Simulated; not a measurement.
# CdBr3: the cost of one run

Computed with an electronic-structure code (DFT PBE, scalar-relativistic, plane waves, PAW, unless a step's input says otherwise).

## 1. The starting structure

It takes space group Pm-3n (No. 223, cubic). The conventional cell has a = 6.161 Å, b = 6.161 Å, c = 6.161 Å, α = 90.00°, β = 90.00°, γ = 90.00°. Cd (site symmetry m-3) has 12 Br at 3.44 Å as nearest neighbours. Around Br (site symmetry -4m2) lie 2 Br at 3.08 Å and 4 Cd at 3.44 Å.

Coordinates:

```
Cd Br
1.0
     6.16081    0.00000    0.00000
     0.00000    6.16081    0.00000
     0.00000    0.00000    6.16081
Cd Br
2 6
Direct
  0.00000 0.00000 0.00000
  0.50000 0.50000 0.50000
  0.00000 0.50000 0.25000
  0.00000 0.50000 0.75000
  0.25000 0.00000 0.50000
  0.75000 0.00000 0.50000
  0.50000 0.75000 0.00000
  0.50000 0.25000 0.00000
```

This is candidate A: A15 type (Pm-3n, No. 223).

(A quick probe on a coarse mesh, which set the mesh and smearing, is not shown.)

## 3. Relaxing cell and atoms (candidate A)

input.yaml reads:

```yaml
crystal:
  lattice:
    - [6.1608127825, 0.0, 0.0]
    - [0.0, 6.1608127825, 0.0]
    - [0.0, 0.0, 6.1608127825]
  atoms:
    - { symbol: Cd, position: [0.0, 0.0, 0.0] }
    - { symbol: Cd, position: [0.5, 0.5, 0.5] }
    - { symbol: Br, position: [0.0, 0.5, 0.25] }
    - { symbol: Br, position: [0.0, 0.5, 0.75] }
    - { symbol: Br, position: [0.25, 0.0, 0.5] }
    - { symbol: Br, position: [0.75, 0.0, 0.5] }
    - { symbol: Br, position: [0.5, 0.75, 0.0] }
    - { symbol: Br, position: [0.5, 0.25, 0.0] }
basis:
  ecutwfc: 420
kpoints:
  mp_grid: { grid: [6, 6, 6] }
hamiltonian:
  xc: pbe
scf:
  occupations: { method: gaussian, width: 0.1 }
output:
  forces: true
  stress: true
  eigenvalues: true
relax:
  adjacent_minimum: "off"
  f_tol: 0.01
  max_steps: 80
  cell: { stress_tol: 0.05 }
```

Command:

```console
dft run input.yaml --threads 1 --pin off --max-ram 2560MiB --backend cpu --events-out ev --progress --plain --runs-dir out
```

**Question.** How long does this run take on 1 thread of Intel Xeon 6975P-C (Granite Rapids), shared host, and how much memory does it need?

About 35 s, with a peak of 0.59 GiB.
